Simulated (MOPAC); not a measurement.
**ZnBr2 (SMILES [Br][Zn][Br]): PM6-D3H4**

What is the vertical ionisation energy of ZnBr2 at PM6-D3H4? 

Program for the calculation: MOPAC 23.2.5.

5 further runs of the same task are left out: 1 that didn't finish, 4 set aside as unsound or not needed.

## 1. The structure to begin with

The species is ZnBr2 (3 atoms), meant as a singlet with charge 0. As SMILES, `[Br][Zn][Br]`. The shape was relaxed beforehand at PM6-D3H4.

Bond lengths: Br1–Zn2 2.209 Å, Zn2–Br3 2.209 Å. Angles: Br1–Zn2–Br3 180.0°.

## 2. Vibrational wavenumbers at PM6-D3H4

File run.mop:

```
PM6-D3H4 FORCE THERMO CHARGE=0 THREADS=1 AUX(PRECISION=6)
Br2Zn frequencies

Br     0.960847 1     1.826288 1     0.708193 1
Zn    -0.000431 1    -0.026980 1    -0.014131 1
Br    -0.961803 1    -1.880167 1    -0.736308 1
```

Command:

```
mopac run.mop
```

run.out:

```text
MOPAC v23.2.5
PM6-D3H4 CALCULATION RESULTS
[...]
           Empirical Formula: Br2 Zn  =     3 atoms
      MOLECULAR POINT GROUP   :   D*h
[...]
 DIPOLE           X         Y         Z       TOTAL
 POINT-CHG.     0.000    -0.000     0.000     0.000
 HYBRID        -0.000    -0.000     0.000     0.000
 SUM            0.000    -0.000     0.000     0.000
          GRADIENT NORM =   0.01742
[...]
          ZERO POINT ENERGY       0.848 KCAL/MOL
[...]
 FREQUENCY            76.95         Zn2 -- Br3         +50.0% ( 85.5%)      0.0%
[...]
 FREQUENCY           139.92         Br1 -- Zn2         +50.0% ( 76.3%)    100.0%
[...]
 FREQUENCY           299.62         Zn2 -- Br3         +50.0% ( 86.4%)    100.0%
[...]
   TEMP. (K)   PARTITION FUNCTION   H.O.F.    ENTHALPY  HEAT CAPACITY ENTROPY
                                   KCAL/MOL   CAL/MOLE    CAL/K/MOL  CAL/K/MOL
 298.00  VIB.     0.2765D+02                  1656.1674     7.5165    12.1546
         ROT.     0.4791D+04                   592.1869     1.9872    18.8278
         INT.     0.1325D+06                  2248.3543     9.5037    30.9824
         TRA.     0.3267D+28                  1480.4672     4.9680    42.1355
         TOT.                      -32.635    3728.8215    14.4717    73.1179
 200.00  VIB.     0.9864D+01                   937.7377     7.0703     9.2371
         ROT.     0.3216D+04                   397.4409     1.9872    18.0354
[...]
           FORCE CONSTANT IN CARTESIAN COORDINATES (Millidynes/A)
    ATOM   CHEMICAL       X               Y               Z
   NUMBER   SYMBOL  FORCE CONSTANT  FORCE CONSTANT  FORCE CONSTANT
      1      Br        1.074353        0.040763        0.040763
      2      Zn        2.454034        0.161868        0.161868
      3      Br        1.074353        0.040763        0.040763
[...]
 * JOB ENDED NORMALLY *
[...]
```

Run time: 0.08 s. Hardware: 1 thread of AMD EPYC 7R13 (Zen 3), shared host.

## 3. The doublet cation: a single-point energy at PM6-D3H4

File input.mop:

```
DISP 1SCF CHARGE=1 PM6-D3H4 AUX(PRECISION=6) T=10M THREADS=1


Br     0.960847 +1     1.826288 +1     0.708193 +1
Zn    -0.000431 +1    -0.026980 +1    -0.014131 +1
Br    -0.961803 +1    -1.880167 +1    -0.736308 +1
```

Command:

```
mopac input.mop
```

input.out:

```text
MOPAC v23.2.5
PM6-D3H4 CALCULATION RESULTS
[...]
           Empirical Formula: Br2 Zn  =     3 atoms
      MOLECULAR POINT GROUP   :   D*h
[...]
     SCF FIELD WAS ACHIEVED
[...]
                              SUM =        211.40221 KCAL/MOL = FINAL HEAT OF FORMATION
          TOTAL ENERGY            =       -475.79203 EV
          ELECTRONIC ENERGY       =       -773.84846 EV
          CORE-CORE REPULSION     =        298.05642 EV
          COSMO AREA              =        112.68 SQUARE ANGSTROMS
          COSMO VOLUME            =         91.79 CUBIC ANGSTROMS
          IONIZATION POTENTIAL    =         15.129129 EV
          ALPHA SOMO LUMO (EV)    =        -15.185 -6.329
          BETA  SOMO LUMO (EV)    =        -15.129 -9.989
          NO. OF ALPHA ELECTRONS  =          8
          NO. OF BETA  ELECTRONS  =          7
          MOLECULAR WEIGHT        =        225.1880         POINT GROUP:  D*h
[...]
                             CARTESIAN COORDINATES
   1   Br        0.960847000     1.826288000     0.708193000
   2   Zn       -0.000431000    -0.026980000    -0.014131000
   3   Br       -0.961803000    -1.880167000    -0.736308000
           Empirical Formula: Br2 Zn  =     3 atoms
      MOLECULAR POINT GROUP   :   D*h
[...]
              NET ATOMIC CHARGES AND DIPOLE CONTRIBUTIONS
  ATOM NO.   TYPE          CHARGE      No. of ELECS.   s-Pop       p-Pop       d-Pop
    1         Br           0.549831        6.4502     1.94581     4.50230     0.00206
    2         Zn           0.427653        1.5723     1.06994     0.50241
    3         Br           0.022517        6.9775     1.96459     5.01111     0.00179
 DIPOLE           X         Y         Z       TOTAL
 POINT-CHG.     2.435     4.694     1.829     5.595
 HYBRID         0.234     0.451     0.176     0.538
 SUM            2.669     5.145     2.005     6.133
[...]
                    (S**2)  =    0.760193
[...]
 * JOB ENDED NORMALLY *
[...]
```

Wall time 0.04 s (1 thread of AMD EPYC 7R13 (Zen 3), shared host).

## 4. Summary of results

Level: PM6-D3H4.

| quantity | value |
| --- | --- |
| run 2, PM6-D3H4: heat of formation | -32.6 kcal/mol |
| doublet cation: total energy | -17.48503 Eh |
| doublet cation: HOMO energy (over α and β) | -15.13 eV |
| doublet cation: LUMO energy (over α and β) | -9.99 eV |
| doublet cation: dispersion energy | -0.73 kJ/mol |
| doublet cation: heat of formation | 211.4 kcal/mol |
| doublet cation: ⟨S²⟩ | 0.760 |
| vertical ionisation energy (to the doublet cation) | 10.582 eV |

What this shows: Removing an electron at fixed nuclei costs 10.58 eV (1021 kJ/mol).
